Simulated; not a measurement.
# MoS: from a guess to a relaxed structure

The task: take a trial cell of MoS to zero force and stress.

Computed with an electronic-structure code (DFT PBE, scalar-relativistic, plane waves, PAW, unless a step's input says otherwise).

**1. Starting point**

It takes space group Pm-3m (No. 221, cubic). Conventional cell: a = 3.440 Å, b = 3.440 Å, c = 3.440 Å, α = 90.00°, β = 90.00°, γ = 90.00°. Around Mo (site symmetry m-3m) lie 8 S at 2.98 Å. Around S (site symmetry m-3m) lie 8 Mo at 2.98 Å.

Coordinates:

```cif
data_structure
_symmetry_space_group_name_H-M 'P 1'
_symmetry_Int_Tables_number 1
_cell_length_a 3.4404
_cell_length_b 3.4404
_cell_length_c 3.4404
_cell_angle_alpha 90.000
_cell_angle_beta 90.000
_cell_angle_gamma 90.000
_cell_volume 40.72
loop_
_atom_site_label
_atom_site_type_symbol
_atom_site_fract_x
_atom_site_fract_y
_atom_site_fract_z
_atom_site_occupancy
Mo1 Mo 0.50000 0.50000 0.50000 1
S1 S 0.00000 0.00000 0.00000 1
```

A structure generator made this guess: species swapped into a database cell of DyAu (Pm-3m, No. 221), with Mo on the Dy sites and S on the Au sites. Its size is a rough estimate.

**2. Probe: one point on a coarse mesh**

File input.yaml:

```yaml
crystal:
  lattice:
    - [3.44043646, 0.0, 0.0]
    - [0.0, 3.44043646, 0.0]
    - [0.0, 0.0, 3.44043646]
  atoms:
    - { symbol: Mo, position: [0.5, 0.5, 0.5], spin: 1.0 }
    - { symbol: S, position: [0.0, 0.0, 0.0] }
basis:
  ecutwfc: 420
kpoints:
  mp_grid: { grid: [6, 6, 6] }
hamiltonian:
  xc: pbe
scf:
  occupations: { method: gaussian, width: 0.1 }
  lower_state_search: "off"
output:
  forces: true
  stress: true
  eigenvalues: true
  populations: true
magnetization:
  spin_polarized: true
```

Started as:

```bash
$ dft run input.yaml --threads 1 --pin off --max-ram 2560MiB --backend cpu --events-out ev --progress --plain --runs-dir out
```

What it wrote, shortened:

```text
Warning: RAYON_NUM_THREADS=1 ignored (pool sized by the plan → 1); use --threads N
[...]
Pseudopotentials: kind: paw
Pseudopotential: Mo, paw, valence charge 14, recommended cutoff 420 eV (normal), Mo.paw
Pseudopotential: S, paw, valence charge 6, recommended cutoff 420 eV (normal), S.paw
Functional definition: PBE
[...]
Crystal: 2 atoms, lattice volume = 40.723 Å³
Basis set: ecut = 420 eV, 799 PW (Γ), exchange–correlation on 48×48×48 points (8 copies of the dense FFT grid, shifted against one another)
Bands: 15, of which v1, the nominal top of the filled ones, is band 10 counted from 1 (9 counted from 0)
Symmetry: 48 space group operations
Space group: Pm-3m (ITA 221), of the structure as read, at distance tolerance 3.4e-5 Å
Magnetic group: BNS 221.92 (UNI 1594), of the structure as read, at distance tolerance 3.4e-5 Å
k-points: 20 of 216
[...]
Starting moments: Σ|m| = 1 μB on 1 of 2 sites
[...]
SCF iter   1: F=—  HF=-5857.321703 eV  |F-HF|=—  |Δ(HF+E_count)|=         —  Δρ=4.79e-2 (↑4.79e-2 ↓3.26e-2)  dr2=4.68e0  dr2_m=9.37e-2  M=0.986 μB ∫|m|=0.986 μB  β_m=0.30  ethr=3.10e-3  ⟨swp⟩=5.2  Hψ=3164  notcnv=0
[...]
spin-set hold released at iteration 6 (site moments contracting): the magnetisation degrees of freedom join the quasi-Newton model from the next iteration; the mixer history was flushed
[...]
SCF iter  13: F=-5856.518674 eV  HF=-5856.518674 eV  |F-HF|=2.27e-11  |Δ(HF+E_count)|=   7.79e-9  Δρ=3.33e-7 (↑3.33e-7 ↓2.31e-7)  dr2=3.15e-11  dr2_m=2.69e-11  M=2.000 μB ∫|m|=2.247 μB  ethr=1.53e-11  ⟨swp⟩=1.4  Hψ=1776  notcnv=0
[...]
SCF converged after 13 iterations
Magnetization: 1.9999 μB (11.0000 up, 9.0000 down)
Absolute magnetization: 2.2466 μB (∫|ρ↑−ρ↓|, with the PAW one-centre terms)
Spin contamination: 0.0474 ħ² per cell (⟨S²⟩ above its minimum at these occupations)
Per-site moments (μB) at R_I (Å): [(1.7729148604424108, 1.2290459669673095), (-0.11043285601402508, 1.2290459669673095)]
Free energy (F): -5856.518674 eV
[...]
E sigma→0 (E₀):  -5856.516676 eV
Entropy (-TS):   -0.003997 eV (-1.998 meV/atom)
Fermi energy:    11.345709 eV
[...]
--- Forces (eV/Å), atoms counted from 1 ---
  atom   1  Mo     0.00000000     0.00000000    -0.00000000
  atom   2  S     -0.00000000     0.00000000     0.00000000
[...]
--- Stress (GPa, compression-positive) ---
      -26.410189      -0.000000       0.000000
        0.000000     -26.410189       0.000000
        0.000000      -0.000000     -26.410189
  P = ⅓ Tr σ = -26.4102 GPa (-264.102 kbar)
--- Band table (eV; the first three rows and the last of 40) ---
  k-point 0 ↑: bands = ["-50.7339", "-24.7833", "-24.7833", "-24.7833", "-2.7876", "8.5929", "8.5929", "9.2572", "9.2572", "9.2572", "10.8645", "10.8645", "10.8645", "11.6536", "19.4303"]
[...]
--- Löwdin populations: 2 sites ---
  site symbol       q [e]    m [muB]
     0     Mo     13.5815     2.1120
     1      S      6.2969    -0.1534
  spilling = 0.006080 (of n_electrons = 20.000000)
```

It took 5.2 s on 1 thread of Intel Xeon at 2.50GHz (Skylake/Cascade Lake), shared host; peak memory 0.31 GiB.

Site by site:

| atom | moment in the atom's sphere (μB) | Löwdin electrons |
| --- | --- | --- |
| Mo1 | 1.77 | 13.58 |
| S2 | -0.11 | 6.30 |

Read-out: pressure -26.4 GPa, largest force 0.00 eV/Å, gap on this mesh none (metal). A cheap, loose relaxation comes first.

**3. A loose first relaxation**

input.yaml, as its differences from that of step 2:

```diff
@@ -24 +24,6 @@
   spin_polarized: true
+relax:
+  adjacent_minimum: "off"
+  f_tol: 0.04
+  max_steps: 70
+  cell: { stress_tol: 0.4 }
```

Started as:

```bash
$ dft run input.yaml --threads 1 --pin off --max-ram 2560MiB --backend cpu --events-out ev --progress --plain --runs-dir out
```

What it wrote:

```text
Warning: RAYON_NUM_THREADS=1 ignored (pool sized by the plan → 1); use --threads N
Engine: dft, x86_64-unknown-linux-gnu
Pseudopotentials: kind: paw
Pseudopotential: Mo, paw, valence charge 14, recommended cutoff 420 eV (normal), Mo.paw
Pseudopotential: S, paw, valence charge 6, recommended cutoff 420 eV (normal), S.paw
Functional definition: PBE
  parameter kappa = 0.804
  parameter beta = 0.06672455060314922
  exchange = pbe_x(kappa = kappa, mu = beta*pi^2/3)
  correlation = pbe_c(beta = beta)
Crystal: 2 atoms, lattice volume = 40.723 Å³
Basis set: ecut = 420 eV, 799 PW (Γ), exchange–correlation on 48×48×48 points (8 copies of the dense FFT grid, shifted against one another)
Bands: 15, of which v1, the nominal top of the filled ones, is band 10 counted from 1 (9 counted from 0)
Symmetry: 48 space group operations
Space group: Pm-3m (ITA 221), of the structure as read, at distance tolerance 3.4e-5 Å
Magnetic group: BNS 221.92 (UNI 1594), of the structure as read, at distance tolerance 3.4e-5 Å
k-points: 20 of 216
Non-local potential: Mo, projectors of the file, l = 0: 3, l = 1: 2, l = 2: 2, l = 3: 1
Non-local potential: S, projectors of the file, l = 0: 2, l = 1: 2, l = 2: 2
PAW form: soft (Blöchl's): semilocal exchange-correlation on the pseudo side does not see the compensation charge
PAW one-centre angular grid: Mo, 590 points (default); XC on 64 Gauss nodes
PAW one-centre angular grid: S, 110 points (default); XC on 64 Gauss nodes
Initial density: superposition of atomic densities (chi_scale 0.1, normalization cell)
Starting moments: Σ|m| = 1 μB on 1 of 2 sites
Initial wavefunctions: pseudopotential atomic-orbital guess
Functional: x = pbe(κ = 0.804, μ = 0.2195149727645171), c = pbe(β = 0.06672455060314922)
SCF iter   1: F=—  HF=-5857.321703 eV  |F-HF|=—  |Δ(HF+E_count)|=         —  Δρ=4.79e-2 (↑4.79e-2 ↓3.26e-2)  dr2=4.68e0  dr2_m=9.37e-2  M=0.986 μB ∫|m|=0.986 μB  β_m=0.30  ethr=3.10e-3  ⟨swp⟩=5.2  Hψ=3164  notcnv=0
preconditioner: auto → none  [metal: Δε(μ)=0.029 eV  Ē_g=7.799 eV  σ=0.100 eV  W_gap=0.17  n_scr=6 (ndim 8)  ℏωp=20.2 eV  f_vac=0.000  D(μ)=6.28/eV (n_scr^D=92)  sad-step TF]
SCF iter   2: F=—  HF=-5856.598726 eV  |F-HF|=—  |Δ(HF+E_count)|=   7.23e-1  Δρ=2.32e-2 (↑2.32e-2 ↓2.21e-2)  dr2=1.31e0  dr2_m=3.53e-2  M=1.087 μB ∫|m|=1.098 μB  β_m=1.00  ethr=3.10e-3  ⟨swp⟩=2.4  Hψ=1239  notcnv=0  defer=19
SCF iter   3: F=—  HF=-5856.385090 eV  |F-HF|=—  |Δ(HF+E_count)|=   2.14e-1  Δρ=1.35e-2 (↑1.35e-2 ↓1.31e-2)  dr2=3.96e-2  dr2_m=5.12e-2  M=1.468 μB ∫|m|=1.533 μB  β_m=1.00  ethr=3.10e-3  ⟨swp⟩=2.5  Hψ=1029  notcnv=0  defer=19
SCF iter   4: F=—  HF=-5856.450537 eV  |F-HF|=—  |Δ(HF+E_count)|=   6.54e-2  Δρ=1.27e-2 (↑9.46e-3 ↓1.27e-2)  dr2=2.55e-2  dr2_m=4.43e-2  M=1.866 μB ∫|m|=1.961 μB  β_m=1.00  ethr=1.98e-4  ⟨swp⟩=2.2  Hψ=1405  notcnv=0  defer=22
SCF iter   5: F=—  HF=-5856.491093 eV  |F-HF|=—  |Δ(HF+E_count)|=   4.06e-2  Δρ=5.27e-3 (↑5.27e-3 ↓4.31e-3)  dr2=2.02e-3  dr2_m=8.00e-3  M=1.982 μB ∫|m|=2.146 μB  β_m=1.00  ethr=1.28e-4  ⟨swp⟩=2.1  Hψ=965  notcnv=0  defer=22
SCF iter   6: F=—  HF=-5856.504887 eV  |F-HF|=—  |Δ(HF+E_count)|=   1.38e-2  Δρ=1.87e-3 (↑1.87e-3 ↓1.10e-3)  dr2=1.01e-3  dr2_m=7.20e-4  M=1.998 μB ∫|m|=2.209 μB  β_m=0.30  ethr=1.01e-5  ⟨swp⟩=2.0  Hψ=1078  notcnv=0  defer=20
Mixer restart at iter 6: flushing history
spin-set hold released at iteration 6 (site moments contracting): the magnetisation degrees of freedom join the quasi-Newton model from the next iteration; the mixer history was flushed
SCF iter   7: F=—  HF=-5856.511478 eV  |F-HF|=—  |Δ(HF+E_count)|=   6.59e-3  Δρ=1.20e-3 (↑1.13e-3 ↓1.20e-3)  dr2=1.34e-4  dr2_m=4.74e-4  M=1.999 μB ∫|m|=2.215 μB  β_m=0.58  ethr=5.04e-6  ⟨swp⟩=2.0  Hψ=748  notcnv=0  defer=20
SCF iter   8: F=—  HF=-5856.519873 eV  |F-HF|=—  |Δ(HF+E_count)|=   8.40e-3  Δρ=2.38e-3 (↑2.38e-3 ↓7.22e-4)  dr2=8.36e-3  dr2_m=2.82e-4  M=2.000 μB ∫|m|=2.242 μB  β_m=0.43  ethr=6.69e-7  ⟨swp⟩=2.6  Hψ=1067  notcnv=0  defer=20
SCF iter   9: F=—  HF=-5856.518615 eV  |F-HF|=—  |Δ(HF+E_count)|=   1.26e-3  Δρ=3.88e-4 (↑3.35e-4 ↓3.88e-4)  dr2=2.01e-5  dr2_m=4.56e-5  M=2.000 μB ∫|m|=2.240 μB  β_m=0.52  ethr=6.69e-7  ⟨swp⟩=2.7  Hψ=1087  notcnv=0  defer=18
SCF iter  10: F=—  HF=-5856.518657 eV  |F-HF|=—  |Δ(HF+E_count)|=   4.15e-5  Δρ=1.91e-4 (↑1.91e-4 ↓1.53e-4)  dr2=8.05e-7  dr2_m=1.09e-5  M=2.000 μB ∫|m|=2.244 μB  β_m=0.76  ethr=1.00e-7  ⟨swp⟩=2.2  Hψ=898  notcnv=0  defer=18
SCF iter  11: F=—  HF=-5856.518674 eV  |F-HF|=—  |Δ(HF+E_count)|=   1.72e-5  Δρ=1.33e-5 (↑1.33e-5 ↓1.30e-5)  dr2=3.06e-9  dr2_m=6.20e-8  M=2.000 μB ∫|m|=2.247 μB  β_m=0.88  ethr=4.02e-9  ⟨swp⟩=2.7  Hψ=1033  notcnv=0  defer=18
iter 12 did not close the SCF: its close was put off for a magnetic moment that had not settled (scf_convergence_deferred on its scf_iter line)
SCF iter  12: F=-5856.518674 eV  HF=-5856.518674 eV  |F-HF|=3.41e-9  |Δ(HF+E_count)|=   9.66e-8  Δρ=4.61e-6 (↑4.61e-6 ↓2.81e-6)  dr2=3.34e-9  dr2_m=4.80e-9  M=2.000 μB ∫|m|=2.247 μB  β_m=0.94  ethr=1.53e-11  ⟨swp⟩=3.3  Hψ=2218  notcnv=0
SCF iter  13: F=-5856.518674 eV  HF=-5856.518674 eV  |F-HF|=2.27e-11  |Δ(HF+E_count)|=   7.79e-9  Δρ=3.33e-7 (↑3.33e-7 ↓2.31e-7)  dr2=3.15e-11  dr2_m=2.69e-11  M=2.000 μB ∫|m|=2.247 μB  ethr=1.53e-11  ⟨swp⟩=1.4  Hψ=1776  notcnv=0
SCF 1 converged in 13 iterations: F = -5856.518674 eV  dr2 = 3.15e-11
relax step   1: F+E_penalty+E_count = -5856.51867407 eV  Δ(F+E_penalty+E_count) = +0.000e0 eV  max|allowed force component| = 2.104e-30 eV/Å  Δτ_max = 0.0000 Å  P = -26.410 GPa  Ω = 40.723 Å³  (13 SCF iters, dr2 threshold 1.00e-7 eV, accepted)
[... 17 lines left out ...]
relax step   2: F+E_penalty+E_count = -5857.38996379 eV  Δ(F+E_penalty+E_count) = -8.713e-1 eV  max|allowed force component| = 2.136e-30 eV/Å  Δτ_max = 0.0000 Å  P = -22.171 GPa  Ω = 35.053 Å³  energy of the carried Pulay correction = +6.493e-4 eV  (8 SCF iters, dr2 threshold 2.00e-7 eV, accepted)
[... 21 lines left out ...]
relax step   3: F+E_penalty+E_count = -5858.22032067 eV  Δ(F+E_penalty+E_count) = -8.304e-1 eV  max|allowed force component| = 4.667e-30 eV/Å  Δτ_max = 0.0000 Å  P = -16.916 GPa  Ω = 29.935 Å³  energy of the carried Pulay correction = +1.325e-3 eV  (12 SCF iters, dr2 threshold 2.00e-7 eV, accepted)
[... 17 lines left out ...]
relax step   4: F+E_penalty+E_count = -5858.29145194 eV  Δ(F+E_penalty+E_count) = -7.113e-2 eV  max|allowed force component| = 5.752e-31 eV/Å  Δτ_max = 0.0000 Å  P = +17.621 GPa  Ω = 25.342 Å³  energy of the carried Pulay correction = +2.021e-3 eV  (9 SCF iters, dr2 threshold 2.00e-7 eV, accepted)
[... 18 lines left out ...]
relax step   5: F+E_penalty+E_count = -5858.38039913 eV  Δ(F+E_penalty+E_count) = -8.895e-2 eV  max|allowed force component| = 2.275e-29 eV/Å  Δτ_max = 0.0000 Å  P = -2.788 GPa  Ω = 27.494 Å³  energy of the carried Pulay correction = +1.684e-3 eV  (9 SCF iters, dr2 threshold 2.00e-7 eV, accepted)
[... 16 lines left out ...]
relax step   6: F+E_penalty+E_count = -5858.38357152 eV  Δ(F+E_penalty+E_count) = -3.172e-3 eV  max|allowed force component| = 5.916e-30 eV/Å  Δτ_max = 0.0000 Å  P = +0.365 GPa  Ω = 27.090 Å³  energy of the carried Pulay correction = +1.745e-3 eV  (8 SCF iters, dr2 threshold 2.00e-7 eV, accepted)
[... 10 lines left out ...]
relax step   7: F+E_penalty+E_count = -5858.38227343 eV  Δ(F+E_penalty+E_count) = +1.298e-3 eV  max|allowed force component| = 1.985e-29 eV/Å  Δτ_max = 0.0000 Å  P = +0.356 GPa  Ω = 27.090 Å³  stress off target by 3.56e-1 GPa  SCF on the basis re-selected at this cell (its energy is not comparable with the rows above)  (5 SCF iters)
basis re-selected at this cell: Δ(F+E_penalty+E_count) = +1.298e-3 eV, ΔP = -0.009 GPa vs the last step (what re-selecting the basis moved, of the pressure what is left beyond the Pulay correction that the steps carried, after the strain that the cell walked since its last selection, with what the two solves' SCF thresholds leave and, on support functions, any second-order correction that the steps lacked; it is no measure of the basis error at this ecutwfc). This SCF's stress stands 3.56e-1 GPa from its target on what of the cell is left free (relax.cell.stress_tol is 4.00e-1 GPa) and its largest allowed force component is 1.99e-29 eV/Å (relax.f_tol is 4.00e-2 eV/Å): within both
SCF converged after 5 iterations
Magnetization: 0.0000 μB (10.0000 up, 10.0000 down)
Absolute magnetization: 0.0000 μB (∫|ρ↑−ρ↓|, with the PAW one-centre terms)
Spin contamination: 0.0000 ħ² per cell (⟨S²⟩ above its minimum at these occupations)
Per-site moments (μB) at R_I (Å): [(4.952494082433529e-7, 1.07290042017683), (-1.8343500757779237e-8, 1.07290042017683)]
Free energy (F): -5858.382273 eV
Harris-Foulkes:  -5858.382273 eV  (|F-HF|=4.65e-10)
Internal energy: -5858.375349 eV  (E = F + TS)
E sigma→0 (E₀):  -5858.378811 eV
Entropy (-TS):   -0.006924 eV (-3.462 meV/atom)
Fermi energy:    18.899187 eV
--- Per-component energies (eV) ---
  E_band       = -26.883893
  E_kinetic    = 553.745589
  E_local      = -913.026144  (includes V_loc(G=0)·N_el)
  E_nonlocal   = 171.701886
  E_hartree    = 314.687912
  E_xc         = -282.547767
  E_vxc        = -319.314644  (∫ρ·V_xc dr)
  E_paw        = -3801.953782  (= ΣΔE_a)
  E_vpaw       = -149.366815  (= ΣTr[D̂ρ^β])
  E_aug_tail   = 0.000045  (compensation charges beyond the density's cutoff)
  E_ewald      = -1900.983089
  E_smearing   = -0.006924  (= −TS)
  E_closure    = -0.000000  (closes the sum)
  Σ components = -5858.382273   (vs F -5858.382273, Δ=0.00e0)
--- Forces (eV/Å), atoms counted from 1 ---
  atom   1  Mo     0.00000000     0.00000000    -0.00000000
  atom   2  S      0.00000000    -0.00000000     0.00000000
  max |Σ_I F_I| component: 4.44e-29 eV/Å
--- Stress (GPa, compression-positive) ---
        0.355836      -0.000000      -0.000000
       -0.000000       0.355836       0.000000
       -0.000000       0.000000       0.355836
  P = ⅓ Tr σ = 0.3558 GPa (3.558 kbar)
--- Band table (eV; the first three rows and the last of 40) ---
  k-point 0 ↑: bands = ["-42.3891", "-16.3091", "-16.3091", "-16.3091", "2.0542", "14.7280", "14.7280", "16.4863", "16.4863", "16.4863", "19.6608", "19.6608", "19.6608", "23.2511", "28.0914"]
  k-point 1 ↑: bands = ["-42.3792", "-16.4289", "-16.2980", "-16.2980", "2.4491", "13.3183", "14.9730", "15.8538", "15.8538", "17.1947", "19.7804", "20.4784", "20.4784", "24.4542", "26.7074"]
  k-point 2 ↑: bands = ["-42.3593", "-16.6621", "-16.2757", "-16.2757", "3.4223", "10.8587", "14.9664", "14.9664", "15.5512", "19.3557", "20.0363", "22.0229", "22.0229", "24.5528", "25.4580"]
  k-point 19 ↓: bands = ["-42.2740", "-16.6282", "-16.6282", "-16.6282", "6.2942", "10.5644", "10.5644", "10.5644", "21.7525", "21.7525", "22.1053", "22.1053", "22.1053", "23.7813", "23.7813"]
--- Relaxed structure (6 steps of the walk, 6 accepted, 1 SCFs on fresh bases) ---
  F+E_penalty+E_count = -5858.38227343 eV   max|allowed force component| = 1.985e-29 eV/Å   (the final SCF, on the basis selected at the relaxed cell)
  cell:  # Å, volume = 27.0903 Å³
    - [3.003342285589118, -3.4105009431857296e-34, -2.5679065925163148e-34]
    - [2.2268564981977415e-33, 3.0033422855891176, -2.5679065925163143e-34]
    - [-3.0814879110195767e-33, 5.135813185032629e-34, 3.0033422855891176]
  atoms:
    - { symbol: Mo, position: [0.49999999999999994, 0.49999999999999994, 0.49999999999999994] }
    - { symbol: S, position: [-8.746755166590282e-37, -8.746755166226998e-37, -5.8311701109037366e-37] }
--- Löwdin populations: 2 sites ---
  site symbol       q [e]    m [muB]
     0     Mo     13.9042     0.0000
     1      S      5.8889    -0.0000
  spilling = 0.010345 (of n_electrons = 20.000000)
```

Run time: 31 s. Hardware: 1 thread of Intel Xeon at 2.50GHz (Skylake/Cascade Lake), shared host; peak memory 0.33 GiB.

Step by step:

```
step  E - E(step 1) (eV/cell)  largest force component (eV/Å)  pressure (GPa)  volume (Å³)
   1                   0.0000                          0.0000          -26.41        40.72
   2                  -0.8713                          0.0000          -22.17        35.05
   3                  -1.7016                          0.0000          -16.92        29.94
   4                  -1.7728                          0.0000           17.62        25.34
   5                  -1.8617                          0.0000           -2.79        27.49
   6                  -1.8649                          0.0000            0.36        27.09
   7                  -1.8636                          0.0000            0.36        27.09
```

Step 1 is the start. Step 7 repeats the geometry before it on a plane-wave basis chosen anew for that cell, so its energy need not be comparable with the rows above.

|  | before | after | change |
| --- | --- | --- | --- |
| a (Å) | 3.440 | 3.003 | -12.7 % |
| b (Å) | 3.440 | 3.003 | -12.7 % |
| c (Å) | 3.440 | 3.003 | -12.7 % |
| volume (Å³/atom) | 20.36 | 13.55 | -33.5 % |
| shortest distance (Å) | 2.980 | 2.601 | -12.7 % |
| space group (0.01 Å) | Pm-3m | Pm-3m | same |

Forces and stress were held to the start's 48 operations: a distortion of lower symmetry was not tested.

Per atom:

| atom | Löwdin electrons |
| --- | --- |
| Mo1 | 13.90 |
| S2 | 5.89 |

The Löwdin counts miss 0.21 of the 20 electrons, which the atomic orbitals do not span, so they are no charges.

(Part 1 of 2 ends here.)
